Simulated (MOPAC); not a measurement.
# CH4AlFO (SMILES [CH3][Al]([OH])[F]) at MNDOD

What is the adiabatic ionisation energy of CH4AlFO at MNDOD? 

The results are computed with MOPAC 23.2.5.

8 further runs of the same task are left out: 8 set aside as unsound or not needed.

**1. Starting point**

The species is CH4AlFO (8 atoms), meant as a singlet with charge 0. As SMILES, `[CH3][Al]([OH])[F]`. All atoms were displaced at random from a relaxed shape. The run starts from this shape.

Bond lengths: C1–Al2 1.941 Å, Al2–O3 1.711 Å, Al2–F4 1.642 Å, C1–H5 1.071 Å, C1–H6 1.088 Å, C1–H7 1.099 Å, O3–H8 0.962 Å. Angles: C1–Al2–O3 119.4°, C1–Al2–F4 121.9°, O3–Al2–F4 118.7°, Al2–C1–H5 111.7°, Al2–C1–H6 110.8°, Al2–C1–H7 110.2°, Al2–O3–H8 123.4°, H5–C1–H6 109.0°, H5–C1–H7 108.7°, H6–C1–H7 106.3°.

**2. A structure relaxation at MNDOD**

Input file input.mop:

```
MNDOD MULLIK CYCLES=300 GRADIENTS GNORM=0.05 DISP AUX(PRECISION=6) THREADS=1

[CH3][Al]([OH])[F]
C -0.533208 1 1.152746 1 -0.099995 1
Al 0.125598 1 -0.669454 1 -0.219314 1
O 1.267157 1 -1.225386 1 0.926827 1
F -0.376703 1 -1.699173 1 -1.395305 1
H 0.255561 1 1.866744 1 -0.219666 1
H -1.022983 1 1.323645 1 0.856024 1
H -1.292635 1 1.333884 1 -0.873181 1
H 1.634952 1 -2.114608 1 0.920049 1
```

Command:

```
$ mopac input.mop
```

input.out:

```text
MOPAC v23.2.5
MNDOD CALCULATION RESULTS

 *  MNDOD      - The MNDOD Hamiltonian to be used
 *  THREADS=1  - MULTI-THREADING NOT USED
 *  CYCLES=    - DO A MAXIMUM OF 300 STEPS
 *  GNORM      - EXIT WHEN GRADIENT NORM DROPS BELOW 0.050
 *  AUX        - OUTPUT AUXILIARY INFORMATION
 *  GRADIENTS  - ALL GRADIENTS TO BE PRINTED
 *  DISP       - PRINT DISPERSION AND HYDROGEN BOND ENERGIES
 *  MULLIK     - THE MULLIKEN ANALYSIS TO BE PERFORMED
MNDOD MULLIK CYCLES=300 GRADIENTS GNORM=0.05 DISP AUX(PRECISION=6) THREADS=1

 [CH3][Al]([OH])[F]
   ATOM   CHEMICAL          X               Y               Z
  NUMBER   SYMBOL      (ANGSTROMS)     (ANGSTROMS)     (ANGSTROMS)

     1       C         -0.53320800  *   1.15274600  *  -0.09999500  *
     2      Al          0.12559800  *  -0.66945400  *  -0.21931400  *
     3       O          1.26715700  *  -1.22538600  *   0.92682700  *
     4       F         -0.37670300  *  -1.69917300  *  -1.39530500  *
     5       H          0.25556100  *   1.86674400  *  -0.21966600  *
     6       H         -1.02298300  *   1.32364500  *   0.85602400  *
     7       H         -1.29263500  *   1.33388400  *  -0.87318100  *
     8       H          1.63495200  *  -2.11460800  *   0.92004900  *

          CARTESIAN COORDINATES

    NO.       ATOM           X           Y           Z

     1         C         -0.5332      1.1527     -0.1000
     2        Al          0.1256     -0.6695     -0.2193
     3         O          1.2672     -1.2254      0.9268
     4         F         -0.3767     -1.6992     -1.3953
     5         H          0.2556      1.8667     -0.2197
     6         H         -1.0230      1.3236      0.8560
     7         H         -1.2926      1.3339     -0.8732
     8         H          1.6350     -2.1146      0.9200

           Empirical Formula: C H4 O Al F  =     8 atoms

      MOLECULAR POINT GROUP   :   Cs

      RHF CALCULATION, NO. OF DOUBLY OCCUPIED LEVELS = 12

          Geometry optimization using EF

          DIAGONAL MATRIX USED AS START HESSIAN

 CYCLE:     1 TIME:   0.000 TIME LEFT:  2.00D  GRAD.:   144.878 HEAT: -170.4443
 CYCLE:     2 TIME:   0.000 TIME LEFT:  2.00D  GRAD.:    51.150 HEAT: -176.1706
 CYCLE:     3 TIME:   0.000 TIME LEFT:  2.00D  GRAD.:    62.761 HEAT: -176.1993
 CYCLE:     4 TIME:   0.008 TIME LEFT:  2.00D  GRAD.:    61.104 HEAT: -176.6680
 CYCLE:     5 TIME:   0.000 TIME LEFT:  2.00D  GRAD.:    32.182 HEAT: -177.5909
 CYCLE:     6 TIME:   0.000 TIME LEFT:  2.00D  GRAD.:    17.103 HEAT: -177.8612
 CYCLE:     7 TIME:   0.000 TIME LEFT:  2.00D  GRAD.:    13.806 HEAT: -177.9178
 CYCLE:     8 TIME:   0.000 TIME LEFT:  2.00D  GRAD.:     6.991 HEAT: -178.0079
 CYCLE:     9 TIME:   0.008 TIME LEFT:  2.00D  GRAD.:     5.812 HEAT: -178.0719
 CYCLE:    10 TIME:   0.000 TIME LEFT:  2.00D  GRAD.:     8.033 HEAT: -178.1072
 CYCLE:    11 TIME:   0.000 TIME LEFT:  2.00D  GRAD.:     2.966 HEAT: -178.1285
 CYCLE:    12 TIME:   0.000 TIME LEFT:  2.00D  GRAD.:     3.126 HEAT: -178.1371
 CYCLE:    13 TIME:   0.000 TIME LEFT:  2.00D  GRAD.:     3.963 HEAT: -178.1609
 CYCLE:    14 TIME:   0.000 TIME LEFT:  2.00D  GRAD.:     1.901 HEAT: -178.1869
 CYCLE:    15 TIME:   0.000 TIME LEFT:  2.00D  GRAD.:     1.385 HEAT: -178.1922
 CYCLE:    16 TIME:   0.000 TIME LEFT:  2.00D  GRAD.:     0.992 HEAT: -178.1943
 CYCLE:    17 TIME:   0.008 TIME LEFT:  2.00D  GRAD.:     1.110 HEAT: -178.1976
 CYCLE:    18 TIME:   0.000 TIME LEFT:  2.00D  GRAD.:     1.491 HEAT: -178.2015
 CYCLE:    19 TIME:   0.000 TIME LEFT:  2.00D  GRAD.:     1.277 HEAT: -178.2047
 CYCLE:    20 TIME:   0.000 TIME LEFT:  2.00D  GRAD.:     0.538 HEAT: -178.2070
 CYCLE:    21 TIME:   0.000 TIME LEFT:  2.00D  GRAD.:     0.520 HEAT: -178.2075
 CYCLE:    22 TIME:   0.000 TIME LEFT:  2.00D  GRAD.:     0.432 HEAT: -178.2082
 CYCLE:    23 TIME:   0.000 TIME LEFT:  2.00D  GRAD.:     0.241 HEAT: -178.2083
 CYCLE:    24 TIME:   0.008 TIME LEFT:  2.00D  GRAD.:     0.215 HEAT: -178.2084
 CYCLE:    25 TIME:   0.000 TIME LEFT:  2.00D  GRAD.:     0.151 HEAT: -178.2085
 CYCLE:    26 TIME:   0.000 TIME LEFT:  2.00D  GRAD.:     0.145 HEAT: -178.2085
 CYCLE:    27 TIME:   0.000 TIME LEFT:  2.00D  GRAD.:     0.077 HEAT: -178.2085
 CYCLE:    28 TIME:   0.000 TIME LEFT:  2.00D  GRAD.:     0.032 HEAT: -178.2085

     GRADIENT =  0.03226 IS LESS THAN CUTOFF =  0.05000

 -------------------------------------------------------------------------------
 MNDOD MULLIK CYCLES=300 GRADIENTS GNORM=0.05 DISP AUX(PRECISION=6) THREADS=1

 [CH3][Al]([OH])[F]

     GEOMETRY OPTIMISED USING EIGENVECTOR FOLLOWING (EF).
     SCF FIELD WAS ACHIEVED

                              MNDOD CALCULATION

          FINAL HEAT OF FORMATION =       -178.20852 KCAL/MOL =    -745.62443 KJ/MOL

          TOTAL ENERGY            =     -23964.11020 KCAL/MOL = ELECTRONIC ENERGY + CORE-CORE REPULSION
          ENERGY OF ATOMS         =      23785.90169 KCAL/MOL
                              SUM =       -178.20852 KCAL/MOL
          DISPERSION ENERGY       =          0.00000 KCAL/MOL
                              SUM =       -178.20852 KCAL/MOL = FINAL HEAT OF FORMATION

          TOTAL ENERGY            =      -1039.16180 EV
          ELECTRONIC ENERGY       =      -2282.66039 EV
          CORE-CORE REPULSION     =       1243.49860 EV
          COSMO AREA              =        109.65 SQUARE ANGSTROMS
          COSMO VOLUME            =         95.18 CUBIC ANGSTROMS

          GRADIENT NORM           =          0.03226          =       0.01140 PER ATOM
          IONIZATION POTENTIAL    =         11.691757 EV
          HOMO LUMO ENERGIES (EV) =        -11.692  0.514
          NO. OF FILLED LEVELS    =         12
          MOLECULAR WEIGHT        =         78.0219         POINT GROUP:  Cs

          MOLECULAR DIMENSIONS (Angstroms)

            Atom       Atom       Distance
            H     8    H     7     4.97530
            F     4    H     6     3.62728
            H     6    H     5     1.73395

          SCF CALCULATIONS        =         33

          WALL-CLOCK TIME         =      0.031 SECONDS
          COMPUTATION TIME        =      0.035 SECONDS

       FINAL  POINT  AND  DERIVATIVES

   PARAMETER     ATOM    TYPE            VALUE        GRADIENT
      1          1  C    CARTESIAN X    -0.539447      0.001866  KCAL/ANGSTROM
      2          1  C    CARTESIAN Y     1.156770      0.004558  KCAL/ANGSTROM
      3          1  C    CARTESIAN Z    -0.090739      0.001601  KCAL/ANGSTROM
      4          2 Al    CARTESIAN X     0.124737      0.016844  KCAL/ANGSTROM
      5          2 Al    CARTESIAN Y    -0.667108      0.008494  KCAL/ANGSTROM
      6          2 Al    CARTESIAN Z    -0.218775     -0.002148  KCAL/ANGSTROM
      7          3  O    CARTESIAN X     1.292862      0.002253  KCAL/ANGSTROM
      8          3  O    CARTESIAN Y    -1.228508      0.004788  KCAL/ANGSTROM
      9          3  O    CARTESIAN Z     0.960794     -0.007776  KCAL/ANGSTROM
     10          4  F    CARTESIAN X    -0.422675     -0.004848  KCAL/ANGSTROM
     11          4  F    CARTESIAN Y    -1.737815     -0.004685  KCAL/ANGSTROM
     12          4  F    CARTESIAN Z    -1.481155      0.005706  KCAL/ANGSTROM
     13          5  H    CARTESIAN X     0.289622     -0.001667  KCAL/ANGSTROM
     14          5  H    CARTESIAN Y     1.898186     -0.006262  KCAL/ANGSTROM
     15          5  H    CARTESIAN Z    -0.216509      0.001083  KCAL/ANGSTROM
     16          6  H    CARTESIAN X    -1.008880     -0.005495  KCAL/ANGSTROM
     17          6  H    CARTESIAN Y     1.348638     -0.001064  KCAL/ANGSTROM
     18          6  H    CARTESIAN Z     0.906909     -0.004905  KCAL/ANGSTROM
     19          7  H    CARTESIAN X    -1.308342     -0.015628  KCAL/ANGSTROM
     20          7  H    CARTESIAN Y     1.374370      0.002445  KCAL/ANGSTROM
     21          7  H    CARTESIAN Z    -0.873303      0.001747  KCAL/ANGSTROM
     22          8  H    CARTESIAN X     1.725667      0.006674  KCAL/ANGSTROM
     23          8  H    CARTESIAN Y    -2.057352     -0.008273  KCAL/ANGSTROM
     24          8  H    CARTESIAN Z     1.068785      0.004691  KCAL/ANGSTROM

   ATOM   CHEMICAL          X               Y               Z
  NUMBER   SYMBOL      (ANGSTROMS)     (ANGSTROMS)     (ANGSTROMS)

     1       C         -0.53944708  *   1.15676988  *  -0.09073926  *
     2      Al          0.12473677  *  -0.66710827  *  -0.21877507  *
     3       O          1.29286157  *  -1.22850760  *   0.96079420  *
     4       F         -0.42267503  *  -1.73781472  *  -1.48115514  *
     5       H          0.28962217  *   1.89818577  *  -0.21650945  *
     6       H         -1.00887952  *   1.34863789  *   0.90690867  *
     7       H         -1.30834183  *   1.37436985  *  -0.87330348  *
     8       H          1.72566746  *  -2.05735200  *   1.06878451  *

                             CARTESIAN COORDINATES

   1    C       -0.539447081     1.156769879    -0.090739256
   2   Al        0.124736775    -0.667108268    -0.218775069
   3    O        1.292861575    -1.228507603     0.960794198
   4    F       -0.422675028    -1.737814721    -1.481155145
   5    H        0.289622169     1.898185769    -0.216509450
   6    H       -1.008879516     1.348637887     0.906908673
   7    H       -1.308341833     1.374369854    -0.873303477
   8    H        1.725667456    -2.057351996     1.068784511

           Empirical Formula: C H4 O Al F  =     8 atoms

      MOLECULAR POINT GROUP   :   Cs

                  EIGENVALUES
 -43.17431 -39.83932 -30.73125 -18.64014 -16.01369 -15.58711 -15.24941 -14.13938
 -13.94669 -13.06282 -12.89940 -11.69176   0.51395   1.68094   3.08545   3.35892
   4.08694   4.31203   5.50602   6.61441  13.12311  13.79004  13.88492  15.59338
  16.26033

              NET ATOMIC CHARGES AND DIPOLE CONTRIBUTIONS

  ATOM NO.   TYPE          CHARGE      No. of ELECS.   s-Pop       p-Pop       d-Pop
    1          C          -0.189607        4.1896     1.24961     2.93999
    2         Al           0.650428        2.3496     0.70178     1.22753     0.42026
    3          O          -0.443937        6.4439     1.73221     4.71173
    4          F          -0.320317        7.3203     1.81710     5.50322
    5          H           0.024377        0.9756     0.97562
    6          H           0.024679        0.9753     0.97532
    7          H           0.022348        0.9777     0.97765
    8          H           0.232029        0.7680     0.76797
 DIPOLE           X         Y         Z       TOTAL
 POINT-CHG.     0.472     0.392     0.809     1.015
 HYBRID         0.033    -0.222    -0.078     0.238
 SUM            0.505     0.170     0.731     0.904

          ATOMIC ORBITAL ELECTRON POPULATIONS

     Atom    s        px        py        pz      x^2-y^2     xz        z^2       yz        xy
    1  C   1.24961   0.93661   1.08599   0.91738
    2 Al   0.70178   0.34190   0.54480   0.34084   0.08348   0.07237   0.09901   0.09073   0.07466
    3  O   1.73221   1.61099   1.39075   1.70999
    4  F   1.81710   1.86849   1.83313   1.80160
    5  H   0.97562
    6  H   0.97532
    7  H   0.97765
    8  H   0.76797

           MULLIKEN POPULATION ANALYSIS

        MULLIKEN POPULATIONS AND CHARGES

      NO.  ATOM   POPULATION      CHARGE
        1    C     4.489367     -0.489367
        2   Al     1.647610      1.352390
        3    O     6.643049     -0.643049
        4    F     7.477088     -0.477088
        5    H     0.993406      0.006594
        6    H     0.992912      0.007088
        7    H     0.995836      0.004164
        8    H     0.760734      0.239266

 *                    *
 * JOB ENDED NORMALLY *
 *                    *

 TOTAL JOB TIME:             0.03 SECONDS

 == MOPAC DONE ==
```

It took 0.06 s on 1 thread of Intel Xeon 6975P-C (Granite Rapids), shared host.

The path in brief:

| step | energy from the first frame kept (eV) | largest force (eV/Å) |
| --- | --- | --- |
| 0 | 0.0000 | 3.9031 |
| 2 | -0.2496 | 1.5254 |
| 4 | -0.3099 | 0.7917 |
| 6 | -0.3241 | 0.2806 |
| 8 | -0.3308 | 0.1289 |
| 10 | -0.3332 | 0.0578 |
| 12 | -0.3346 | 0.1071 |
| 14 | -0.3360 | 0.0310 |
| 16 | -0.3362 | 0.0269 |
| 18 | -0.3365 | 0.0312 |
| 20 | -0.3366 | 0.0120 |
| 22 | -0.3367 | 0.0049 |
| 24 | -0.3367 | 0.0040 |
| 26 | -0.3367 | 0.0018 |
| 27 | -0.3367 | 0.0008 |

After the run. Bond lengths: C1–Al2 1.945 Å, Al2–O3 1.752 Å, Al2–F4 1.743 Å, C1–H5 1.119 Å, C1–H6 1.119 Å, C1–H7 1.118 Å, O3–H8 0.941 Å. Angles: C1–Al2–O3 118.9°, C1–Al2–F4 121.1°, O3–Al2–F4 120.0°, Al2–C1–H5 111.1°, Al2–C1–H6 111.3°, Al2–C1–H7 111.8°, Al2–O3–H8 131.7°, H5–C1–H6 107.3°, H5–C1–H7 107.6°, H6–C1–H7 107.6°.

[end of part 1 of 2]
